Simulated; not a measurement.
C₄H₇B, SMILES B/C=C/C=C: vertical energies of changing the electron count, run with the program's Python interface.

`c4h7b_ip.py`:
```python
"""Vertical ionisation energy of C4H7B."""

import dft as az
from ase import Atoms


def energy(molecule, charge=0, unpaired=0):
    calc = molecule.calculation().basis(gaussian="def2-SVP").functional("b3lyp", dispersion="d4")
    if charge:
        calc = calc.charge(charge)
    if unpaired:
        calc = calc.spin("collinear", total=unpaired)
    report = calc.run().report
    if report["published_state_doubts"]:
        print("  doubts:", report["published_state_doubts"])
    return report["free_energy_ev"]


def main() -> None:
    atoms = Atoms(["B", "C", "C", "C", "C", "H", "H", "H", "H", "H", "H", "H"], positions=[
        (2.515, -0.0158, -0.3561),
        (0.9948, -0.0014, -0.7246),
        (0.0507, -0.0022, 0.218),
        (-1.3761, 0.0115, -0.1431),
        (-2.3226, 0.0107, 0.7911),
        (3.327, -0.0147, -1.2139),
        (2.8622, -0.0278, 0.7737),
        (0.7255, 0.0094, -1.7738),
        (0.3304, -0.013, 1.2667),
        (-1.6695, 0.0224, -1.1864),
        (-3.3659, 0.0209, 0.5037),
        (-2.0714, 0.0001, 1.8446),
    ])
    geometry = az.Crystal.molecule_from_ase(atoms)

    # delta-SCF style differences, no relaxation
    parent = energy(geometry, 0, 0)
    cation = energy(geometry, 1, 1)
    print(f"E(N)   = {parent:.5f} eV")
    print(f"E(N-1) = {cation:.5f} eV  (1 unpaired)")
    print(f"vertical ionisation energy {cation - parent:.3f} eV")


if __name__ == "__main__":
    main()
```

What does it cost to change the electron count at this fixed geometry?

At this unrelaxed geometry removing an electron costs 9.28 eV.

What the script printed:

```console
$ python c4h7b_ip.py
E(N)   = -4933.78740 eV
E(N-1) = -4924.50771 eV  (1 unpaired)
vertical ionisation energy 9.280 eV
```

Total energies depend on the basis set; only differences at equal settings carry meaning. The geometry is a force-field or estimated start, not a minimum of this method, and the basis set is short of its limit. All parts are taken at fixed geometry, without zero-point energy. At an unrelaxed start these energies can be a whole eV from those at the minimum, and a small affinity can change sign. b3lyp holds the VWN-RPA fit, as in Gaussian; the form of ORCA and Turbomole is b3lyp5. Hardware and time: 16 s on 1 thread of Arm Neoverse N1 (shared host), peak memory 0.33 GiB.
